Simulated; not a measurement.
# LiPt: what a guessed cell relaxes into, part 3 of 3

The task: take a trial cell of LiPt to zero force and stress.

DFT PBE, scalar-relativistic, plane waves, PAW. The steps go on from the part before.

## 5. Full relaxation

The end of the coarse run is the new start.

The input, input.yaml:

```yaml
crystal:
  lattice:
    - [2.496244175, -0.4865894125, 0.0]
    - [-1.7054837824, 4.4565671416, 0.0]
    - [0.0, 0.0, 25.098061]
  atoms:
    - { symbol: Li, position: [0.720039218, 0.5235156503, 0.2811166477] }
    - { symbol: Pt, position: [0.720142682, 1.0235147997, 0.3165390836] }
  periodic: [true, true, false]
basis:
  ecutwfc: 420
kpoints:
  mp_grid: { grid: [26, 14, 1] }
hamiltonian:
  xc: pbe
scf:
  occupations: { method: gaussian, width: 0.1 }
output:
  forces: true
  stress: true
  eigenvalues: true
  write_density: true
  write_potential: true
  elf: true
  volumetric_format: npy
relax:
  adjacent_minimum: "off"
  f_tol: 0.01
  max_steps: 80
  cell: { stress_2d_tol: 0.02 }
```

Started as:

```sh
dft run input.yaml --threads 1 --pin off --max-ram 2560MiB --backend cpu --events-out ev --progress --plain --runs-dir out
```

What it wrote:

```text
Warning: RAYON_NUM_THREADS=1 ignored (pool sized by the plan → 1); use --threads N
Engine: dft, x86_64-unknown-linux-gnu
Pseudopotentials: kind: paw
Pseudopotential: Li, paw, valence charge 3, recommended cutoff 420 eV (normal), Li.paw
Pseudopotential: Pt, paw, valence charge 18, recommended cutoff 420 eV (normal), Pt.paw
Functional definition: PBE
  parameter kappa = 0.804
  parameter beta = 0.06672455060314922
  exchange = pbe_x(kappa = kappa, mu = beta*pi^2/3)
  correlation = pbe_c(beta = beta)
Crystal: 2 atoms, lattice volume = 258.380 Å³
Basis set: ecut = 420 eV, 5039 PW (Γ), exchange–correlation on 36×64×360 points (8 copies of the dense FFT grid, shifted against one another)
Bands: 15, of which v1, the nominal top of the filled ones, is band 11 counted from 1 (10 counted from 0)
Symmetry: 1 space group operations
Space group: P1 (ITA 1), of the structure as read, at distance tolerance 6.4e-5 Å
k-points: 184 of 364 (time reversal used)
Non-local potential: Li, projectors of the file, l = 0: 3, l = 1: 2, l = 2: 1
Non-local potential: Pt, projectors of the file, l = 0: 3, l = 1: 2, l = 2: 2, l = 3: 1
PAW form: soft (Blöchl's): semilocal exchange-correlation on the pseudo side does not see the compensation charge
PAW one-centre angular grid: Li, 110 points (default); XC on 64 Gauss nodes
PAW one-centre angular grid: Pt, 590 points (default); XC on 64 Gauss nodes
Initial density: superposition of atomic densities (neutral atoms: chi_scale 0, normalization atom), corrected by the library's trained network
Initial wavefunctions: pseudopotential atomic-orbital guess
Functional: x = pbe(κ = 0.804, μ = 0.2195149727645171), c = pbe(β = 0.06672455060314922)
SCF iter   1: F=—  HF=-12727.216901 eV  |F-HF|=—  |Δ(HF+E_count)|=         —  Δρ=4.26e-3  dr2=1.07e-1  ethr=1.77e-3  ⟨swp⟩=9.8  Hψ=21951  notcnv=0
preconditioner: auto → LDOS  [metal: Δε(μ)=0.009 eV  Ē_g=6.843 eV  σ=0.100 eV  W_gap=0.05  n_scr=28 (ndim 8)  ℏωp=7.7 eV  f_vac=0.811  D(μ)=1.38/eV (n_scr^D=6)  β→1.0]
SCF iter   2: F=—  HF=-12727.259379 eV  |F-HF|=—  |Δ(HF+E_count)|=   4.25e-2  Δρ=6.24e-3  dr2=4.29e-1  ethr=5.08e-4  ⟨swp⟩=3.6  Hψ=7375  notcnv=0  defer=50  recentre
SCF iter   3: F=—  HF=-12727.206516 eV  |F-HF|=—  |Δ(HF+E_count)|=   5.29e-2  Δρ=1.47e-3  dr2=1.46e-2  ethr=5.08e-4  ⟨swp⟩=3.3  Hψ=6234  notcnv=0  defer=48
SCF iter   4: F=—  HF=-12727.204772 eV  |F-HF|=—  |Δ(HF+E_count)|=   1.74e-3  Δρ=3.52e-4  dr2=4.52e-4  ethr=6.94e-5  ⟨swp⟩=2.6  Hψ=5356  notcnv=0  defer=48
SCF iter   5: F=—  HF=-12727.204840 eV  |F-HF|=—  |Δ(HF+E_count)|=   6.81e-5  Δρ=8.72e-5  dr2=1.16e-5  ethr=2.15e-6  ⟨swp⟩=3.2  Hψ=5544  notcnv=0  defer=48
SCF iter   6: F=—  HF=-12727.204856 eV  |F-HF|=—  |Δ(HF+E_count)|=   1.57e-5  Δρ=3.97e-5  dr2=5.37e-6  ethr=5.54e-8  ⟨swp⟩=3.0  Hψ=5752  notcnv=0  defer=49
SCF iter   7: F=—  HF=-12727.204855 eV  |F-HF|=—  |Δ(HF+E_count)|=   2.85e-7  Δρ=1.49e-5  dr2=7.10e-7  ethr=2.56e-8  ⟨swp⟩=2.9  Hψ=4665  notcnv=0  defer=50
iter 8 did not close the SCF: its close was put off until two iterations running show no level that it waits for move by more than its bar (scf_convergence_deferred on its scf_iter line)
SCF iter   8: F=-12727.204855 eV  HF=-12727.204855 eV  |F-HF|=4.98e-8  |Δ(HF+E_count)|=   1.44e-7  Δρ=3.21e-6  dr2=2.01e-8  ethr=4.76e-10  ⟨swp⟩=22.3  Hψ=29271  notcnv=0
iter 9 did not close the SCF: its close was put off until two iterations running show no level that it waits for move by more than its bar (scf_convergence_deferred on its scf_iter line)
SCF iter   9: F=-12727.204855 eV  HF=-12727.204855 eV  |F-HF|=1.00e-8  |Δ(HF+E_count)|=   4.44e-8  Δρ=1.09e-6  dr2=3.94e-9  ethr=9.57e-11  ⟨swp⟩=11.3  Hψ=21775  notcnv=0
SCF iter  10: F=-12727.204855 eV  HF=-12727.204855 eV  |F-HF|=9.80e-9  |Δ(HF+E_count)|=   2.24e-9  Δρ=3.07e-7  dr2=1.70e-10  ethr=1.88e-11  ⟨swp⟩=9.3  Hψ=20164  notcnv=0
SCF 1 converged in 10 iterations: F = -12727.204855 eV  dr2 = 1.70e-10
relax step   1: F+E_penalty+E_count = -12727.20485547 eV  Δ(F+E_penalty+E_count) = +0.000e0 eV  max|allowed force component| = 2.501e-2 eV/Å  Δτ_max = 0.0000 Å  P = -0.199 N/m  Ω = 258.380 Å³  fix = [c, alpha, beta]  reactions: c +0.000 N/m; alpha +0.000, beta +0.000 N/m/rad  (10 SCF iters, dr2 threshold 1.00e-7 eV, accepted)
Crystal: 2 atoms, lattice volume = 257.086 Å³
Basis set: ecut = 420 eV, 4995 PW (Γ), exchange–correlation on 36×64×360 points (8 copies of the dense FFT grid, shifted against one another)
Initial density: handed on by an earlier stage of this run
Initial wavefunctions: those handed on with the density
iter 1 solved again at ethr=3.09e-6 eV; its pass at ethr=3.10e-3 eV (dr2=6.48e-4 eV) is discarded
SCF iter   1: F=—  HF=-12727.205914 eV  |F-HF|=—  |Δ(HF+E_count)|=         —  Δρ=4.93e-4  dr2=6.85e-4  ethr=3.09e-6  ⟨swp⟩=3.1  Hψ=19701  notcnv=0
preconditioner: auto → LDOS  [metal: Δε(μ)=0.038 eV  Ē_g=6.704 eV  σ=0.100 eV  W_gap=0.21  n_scr=28 (ndim 8)  ℏωp=7.7 eV  f_vac=0.808  D(μ)=1.35/eV (n_scr^D=6)  β→1.0]
SCF iter   2: F=—  HF=-12727.205935 eV  |F-HF|=—  |Δ(HF+E_count)|=   2.05e-5  Δρ=3.76e-4  dr2=1.43e-3  ethr=3.09e-6  ⟨swp⟩=2.7  Hψ=5426  notcnv=0
SCF iter   3: F=—  HF=-12727.205732 eV  |F-HF|=—  |Δ(HF+E_count)|=   2.03e-4  Δρ=1.31e-4  dr2=2.40e-4  ethr=3.09e-6  ⟨swp⟩=3.2  Hψ=5786  notcnv=0
SCF iter   4: F=—  HF=-12727.205698 eV  |F-HF|=—  |Δ(HF+E_count)|=   3.37e-5  Δρ=3.57e-5  dr2=9.59e-6  ethr=1.14e-6  ⟨swp⟩=1.8  Hψ=3812  notcnv=0
SCF iter   5: F=—  HF=-12727.205690 eV  |F-HF|=—  |Δ(HF+E_count)|=   8.18e-6  Δρ=7.03e-6  dr2=1.23e-7  ethr=8.17e-10  ⟨swp⟩=17.6  Hψ=30728  notcnv=0
SCF iter   6: F=-12727.205690 eV  HF=-12727.205690 eV  |F-HF|=1.02e-7  |Δ(HF+E_count)|=   1.89e-7  Δρ=2.04e-6  dr2=5.20e-9  ethr=5.87e-10  ⟨swp⟩=12.5  Hψ=23076  notcnv=0
SCF 2 converged in 6 iterations: F = -12727.205690 eV  dr2 = 5.20e-9
relax step   2: F+E_penalty+E_count = -12727.20569041 eV  Δ(F+E_penalty+E_count) = -8.349e-4 eV  max|allowed force component| = 7.495e-3 eV/Å  Δτ_max = 0.0129 Å  P = -0.135 N/m  Ω = 257.086 Å³  energy of the carried Pulay correction = +4.509e-5 eV  fix = [c, alpha, beta]  reactions: c +0.000 N/m; alpha -0.000, beta -0.000 N/m/rad  (6 SCF iters, dr2 threshold 1.71e-7 eV, accepted)
Crystal: 2 atoms, lattice volume = 256.022 Å³
Basis set: ecut = 420 eV, 4987 PW (Γ), exchange–correlation on 36×64×360 points (8 copies of the dense FFT grid, shifted against one another)
iter 1 solved again at ethr=1.33e-6 eV; its pass at ethr=3.10e-3 eV (dr2=2.78e-4 eV) is discarded
SCF iter   1: F=—  HF=-12727.206191 eV  |F-HF|=—  |Δ(HF+E_count)|=         —  Δρ=2.54e-4  dr2=3.24e-4  ethr=1.33e-6  ⟨swp⟩=4.3  Hψ=20547  notcnv=0
preconditioner: auto → LDOS  [metal: Δε(μ)=0.038 eV  Ē_g=6.692 eV  σ=0.100 eV  W_gap=0.21  n_scr=28 (ndim 8)  ℏωp=7.7 eV  f_vac=0.808  D(μ)=1.32/eV (n_scr^D=6)  β→1.0]
SCF iter   2: F=—  HF=-12727.206267 eV  |F-HF|=—  |Δ(HF+E_count)|=   7.61e-5  Δρ=3.02e-4  dr2=1.18e-3  ethr=1.33e-6  ⟨swp⟩=2.7  Hψ=5421  notcnv=0  recentre
SCF iter   3: F=—  HF=-12727.206120 eV  |F-HF|=—  |Δ(HF+E_count)|=   1.47e-4  Δρ=1.07e-4  dr2=8.58e-5  ethr=1.33e-6  ⟨swp⟩=3.1  Hψ=5767  notcnv=0
SCF iter   4: F=—  HF=-12727.206095 eV  |F-HF|=—  |Δ(HF+E_count)|=   2.49e-5  Δρ=1.28e-5  dr2=2.44e-7  ethr=4.08e-7  ⟨swp⟩=2.4  Hψ=4070  notcnv=0
SCF iter   5: F=-12727.206096 eV  HF=-12727.206096 eV  |F-HF|=1.63e-7  |Δ(HF+E_count)|=   7.07e-7  Δρ=3.73e-6  dr2=1.71e-8  ethr=5.24e-10  ⟨swp⟩=19.0  Hψ=27956  notcnv=0
SCF 3 converged in 5 iterations: F = -12727.206096 eV  dr2 = 1.71e-8
  Residual-converged pass: ⟨swp⟩=1.0  Hψ=3501  notcnv=0  max |occ|·‖R‖ = 7.1e-9 eV (tolerance 1.0e-8 eV)  dr2=1.71e-8  dr2_onsite=1.07e-9  max |Δocc| = 9.7e-11
relax step   3: F+E_penalty+E_count = -12727.20609604 eV  Δ(F+E_penalty+E_count) = -4.056e-4 eV  max|allowed force component| = 1.056e-2 eV/Å  Δτ_max = 0.0057 Å  P = -0.073 N/m  Ω = 256.022 Å³  energy of the carried Pulay correction = +8.235e-5 eV  fix = [c, alpha, beta]  reactions: c -0.000 N/m; alpha -0.000, beta -0.000 N/m/rad  (5 SCF iters, dr2 threshold 1.10e-7 eV, accepted)
[... 15 lines left out ...]
relax step   4: F+E_penalty+E_count = -12727.20679033 eV  Δ(F+E_penalty+E_count) = -6.943e-4 eV  max|allowed force component| = 1.521e-3 eV/Å  Δτ_max = 0.0079 Å  P = -0.015 N/m  Ω = 254.132 Å³  energy of the carried Pulay correction = +1.489e-4 eV  fix = [c, alpha, beta]  reactions: c +0.000 N/m; alpha -0.000, beta -0.000 N/m/rad  (8 SCF iters, dr2 threshold 8.13e-8 eV, accepted)
[... 15 lines left out ...]
relax step   5: F+E_penalty+E_count = -12727.20699481 eV  Δ(F+E_penalty+E_count) = -2.045e-4 eV  max|allowed force component| = 3.057e-3 eV/Å  Δτ_max = 0.0098 Å  P = -0.012 N/m  Ω = 252.604 Å³  energy of the carried Pulay correction = +2.031e-4 eV  fix = [c, alpha, beta]  reactions: c -0.000 N/m; alpha -0.000, beta -0.000 N/m/rad  (8 SCF iters, dr2 threshold 7.83e-9 eV, accepted)
[... 18 lines left out ...]
relax step   6: F+E_penalty+E_count = -12727.20699950 eV  Δ(F+E_penalty+E_count) = -4.682e-6 eV  max|allowed force component| = 1.082e-3 eV/Å  Δτ_max = 0.0008 Å  P = +0.003 N/m  Ω = 252.563 Å³  energy of the carried Pulay correction = +2.045e-4 eV  fix = [c, alpha, beta]  reactions: c -0.000 N/m; alpha -0.000, beta -0.000 N/m/rad  (9 SCF iters, accepted)
Initial wavefunctions: pseudopotential atomic-orbital guess (no wavefunctions were taken with the density)
iter 1 solved again at ethr=6.52e-6 eV; its pass at ethr=3.10e-3 eV (dr2=1.37e-3 eV) is discarded
SCF iter   1: F=—  HF=-12727.206798 eV  |F-HF|=—  |Δ(HF+E_count)|=         —  Δρ=1.66e-5  dr2=1.19e-7  ethr=6.52e-6  ⟨swp⟩=4.2  Hψ=30318  notcnv=0
eigensolver tolerance schedule: the retry pair's looser diagonalisation over-reported the residual by 11463.74 of it (diagonalisation noise at an unbounded share of the residual, at the tolerance the schedule requests for it); recorded, not acted on — ethr = c·dr2/N_el stays at c = 1.0e-1
preconditioner: auto → LDOS  [metal: Δε(μ)=0.004 eV  Ē_g=6.663 eV  σ=0.100 eV  W_gap=0.02  n_scr=28 (ndim 8)  ℏωp=7.7 eV  f_vac=0.808  D(μ)=1.23/eV (n_scr^D=6)  β→1.0]
SCF iter   2: F=—  HF=-12727.206843 eV  |F-HF|=—  |Δ(HF+E_count)|=   4.50e-5  Δρ=5.56e-6  dr2=3.58e-8  ethr=5.69e-10  ⟨swp⟩=5.3  Hψ=8831  notcnv=0
SCF iter   3: F=—  HF=-12727.206843 eV  |F-HF|=—  |Δ(HF+E_count)|=   8.75e-9  Δρ=1.33e-6  dr2=2.37e-9  ethr=1.70e-10  ⟨swp⟩=3.2  Hψ=5532  notcnv=0
SCF iter   4: F=—  HF=-12727.206843 eV  |F-HF|=—  |Δ(HF+E_count)|=   6.98e-9  Δρ=4.90e-7  dr2=2.38e-9  ethr=1.13e-11  ⟨swp⟩=3.2  Hψ=5394  notcnv=0
SCF iter   5: F=—  HF=-12727.206843 eV  |F-HF|=—  |Δ(HF+E_count)|=   1.35e-9  Δρ=3.10e-7  dr2=2.64e-10  ethr=1.13e-11  ⟨swp⟩=2.2  Hψ=3815  notcnv=0
SCF iter   6: F=—  HF=-12727.206843 eV  |F-HF|=—  |Δ(HF+E_count)|=  5.91e-10  Δρ=1.10e-7  dr2=2.25e-11  ethr=1.26e-12  ⟨swp⟩=2.7  Hψ=4165  notcnv=0
SCF iter   7: F=—  HF=-12727.206843 eV  |F-HF|=—  |Δ(HF+E_count)|=  2.20e-10  Δρ=2.88e-8  dr2=2.74e-12  ethr=1.00e-12  ⟨swp⟩=1.3  Hψ=2856  notcnv=0
SCF iter   8: F=-12727.206843 eV  HF=-12727.206843 eV  |F-HF|=1.82e-11  |Δ(HF+E_count)|=  2.18e-11  Δρ=6.60e-9  dr2=1.69e-13  ethr=1.00e-12  ⟨swp⟩=12.2  Hψ=17743  notcnv=0
SCF 7 converged in 8 iterations: F = -12727.206843 eV  dr2 = 1.69e-13
relax step   7: F+E_penalty+E_count = -12727.20684347 eV  Δ(F+E_penalty+E_count) = +1.560e-4 eV  max|allowed force component| = 1.104e-3 eV/Å  Δτ_max = 0.0000 Å  P = +0.005 N/m  Ω = 252.563 Å³  fix = [c, alpha, beta]  reactions: c +0.000 N/m; alpha -0.000, beta -0.000 N/m/rad  stress off target by 1.33e-2 N/m on what of the cell is left free  SCF on the basis re-selected at this cell (its energy is not comparable with the rows above)  (8 SCF iters)
basis re-selected at this cell: Δ(F+E_penalty+E_count) = +1.560e-4 eV, ΔP = +0.001 N/m vs the last step (what re-selecting the basis moved, of the pressure what is left beyond the Pulay correction that the steps carried, after the strain that the cell walked since its last selection, with what the two solves' SCF thresholds leave and, on support functions, any second-order correction that the steps lacked; it is no measure of the basis error at this ecutwfc). This SCF's stress stands 1.33e-2 N/m from its target on what of the cell is left free (relax.cell.stress_2d_tol is 2.00e-2 N/m) and its largest allowed force component is 1.10e-3 eV/Å (relax.f_tol is 1.00e-2 eV/Å): within both
SCF converged after 8 iterations
Free energy (F): -12727.206843 eV
Harris-Foulkes:  -12727.206843 eV  (|F-HF|=1.82e-11)
Internal energy: -12727.200676 eV  (E = F + TS)
E sigma→0 (E₀):  -12727.203760 eV
Entropy (-TS):   -0.006167 eV (-3.084 meV/atom)
Fermi energy:    -4.517129 eV
--- Per-component energies (eV) ---
  E_band       = -710.354033
  E_kinetic    = 661.381479
  E_local      = -24692.650736  (includes V_loc(G=0)·N_el)
  E_nonlocal   = 167.932162
  E_hartree    = 11886.220623
  E_xc         = -271.771265
  E_vxc        = -315.384598  (∫ρ·V_xc dr)
  E_paw        = -9476.267048  (= ΣΔE_a)
  E_vpaw       = -304.073786  (= ΣTr[D̂ρ^β])
  E_aug_tail   = 0.000207  (compensation charges beyond the density's cutoff)
  E_ewald      = 8997.953901
  E_smearing   = -0.006167  (= −TS)
  E_closure    = -0.000000  (closes the sum)
  Σ components = -12727.206843   (vs F -12727.206843, Δ=0.00e0)
--- Forces (eV/Å), atoms counted from 1 ---
  atom   1  Li    -0.00000911     0.00000386    -0.00110377
  atom   2  Pt     0.00000911    -0.00000388     0.00110392
  max |Σ_I F_I| component: 1.46e-7 eV/Å
--- 2D stress c σ (N/m, compression-positive) ---
        0.011662       0.005129      -0.000000
        0.005129      -0.002571       0.000000
       -0.000000       0.000000      -0.000000
  P = ½ c Tr σ = 0.0045 N/m
--- Band table (eV; the first three rows and the last of 184) ---
  k-point 0: bands = ["-101.6667", "-55.9136", "-55.7887", "-55.6940", "-49.8618", "-10.3410", "-7.8698", "-6.4327", "-6.3044", "-4.3063", "-4.1716", "-3.5507", "-1.2001 (-1.2335°)", "-0.3070", "0.1218"]
  k-point 1: bands = ["-101.6667", "-55.9136", "-55.7889", "-55.6940", "-49.8617", "-10.3330", "-7.8231", "-6.4232", "-6.3178", "-4.3115", "-4.1709", "-3.5027", "-1.1685 (-1.1981°)", "-0.3356", "-0.0288"]
  k-point 2: bands = ["-101.6667", "-55.9135", "-55.7896", "-55.6939", "-49.8613", "-10.3115", "-7.6829", "-6.4015", "-6.3483", "-4.3259", "-4.1689", "-3.3627", "-1.1504 (-1.1609°)", "-0.6573", "-0.0421"]
  k-point 183: bands = ["-101.6270", "-56.5446", "-55.7241", "-55.6299", "-49.8171", "-8.0796", "-7.8485", "-6.5701", "-5.3888", "-5.1474", "-1.6132", "-0.2097", "2.5309", "2.6377", "4.4356"]
  ° read free of the cell's end (the report's vacuum.weakly_bound_levels)
--- Relaxed structure (6 steps of the walk, 6 accepted, 1 SCFs on fresh bases) ---
  F+E_penalty+E_count = -12727.20684347 eV   max|allowed force component| = 1.104e-3 eV/Å   (the final SCF, on the basis selected at the relaxed cell)
  cell:  # Å, volume = 252.5627 Å³
    - [2.490832452337285, -0.491978501883753, -1.5482349572057773e-116]
    - [-1.7261436153084926, 4.380970030001058, 6.002550586234494e-116]
    - [-9.700623977062293e-116, 3.0092248054566763e-115, 25.098061]
  atoms:
    - { symbol: Li, position: [0.720092078295615, 0.5235151640041725, 0.2797049367668856] }
    - { symbol: Pt, position: [0.720089821704385, 1.0235152859958272, 0.31795079453311426] }
```

It took 29 min on 1 thread of Intel Xeon at 2.50GHz (Skylake/Cascade Lake), shared host; peak memory 1 GiB.

Relaxation path:

```tsv
step	energy from step 1 (eV/cell)	largest force component (eV/Å)	area (Å²)
1	0.0000	0.0250	10.295
2	-0.0008	0.0075	10.243
3	-0.0012	0.0106	10.201
4	-0.0019	0.0015	10.126
5	-0.0021	0.0031	10.065
6	-0.0021	0.0011	10.063
7	-0.0020	0.0011	10.063
```

Step 1 is the start. The plane-wave basis is chosen anew at step 7, where the geometry repeats and the energy can jump.

```tsv
	before	after
a (Å)	2.543	2.539
b (Å)	4.772	4.709
γ (°)	122.0	122.7
area (Å²/atom)	5.15	5.03
thickness between outermost nuclei (Å)	0.89	0.96
shortest distance (Å)	2.543	2.539
layer group	p112 (No. 3)	pmm2 (No. 23)
```

Density in a lattice plane of the grid's cell (edges 4.71 and 25.10 Å, at 0.720 of the third edge), which holds Li and Pt.

Ten even steps from '0' (0.00 e/Å³) to '9' (7.53 e/Å³):
```
000000
000000
000000
000000
000000
000000
000000
000000
000000
000000
000000
000000
200000
920101
000000
000000
000000
000000
000000
000000
```
Columns run along the first of these edges and rows up along the second, over one cell in 6 and 20 even steps from the bottom left corner. Atoms in the plane (fractional): Li at (0.52, 0.28), Pt at (0.02, 0.32).

ELF in the same plane.

Ten even steps from '0' (0.00) to '9' (0.65):
```
000000
000000
000000
000000
000000
000000
000000
000000
000000
000000
000000
210001
853024
974515
661206
100000
000000
000000
000000
000000
```
Columns run along the first of these edges and rows up along the second, over one cell in 6 and 20 even steps from the bottom left corner. Atoms in the plane (fractional): Li at (0.52, 0.28), Pt at (0.02, 0.32).

Both are smooth fields of the valence electrons: close to the nuclei they are not physical.

Maxima of ELF outside the ion cores: 0.57 between the atoms, 1.6 Å from Li.

## 6. Outcome

The summary covers parts 1 to 3. Changes of volume or cell count from the first structure of part 1.

| quantity | value |
| --- | --- |
| symmetry at the end (tolerance 0.05 Å) | layer group pmm2 (No. 23) |
| relaxed cell | a = 2.539 Å, b = 4.709 Å, γ = 122.7° |
| area | 5.03 Å²/atom |
| thickness between outermost nuclei | 0.96 Å |
| energy over the elements | +0.25 eV/atom |
| gap on the mesh | none (metal) |

**Reading.** The symmetry goes from layer group p1 (No. 1) to layer group pmm2 (No. 23) (read at 0.05 Å; 0.001 Å gives p112 (No. 3)), and the area per atom shrinks by 52.0 % from the first guess. The formation energy is positive, so the separate elements lie lower. No finished test with a distortion of lower symmetry is shown, so the end may be a saddle point. Spin-orbit coupling is left out for Pt. The last relaxation has no spin, and with this many d or unpaired electrons a magnetic state may lie lower.
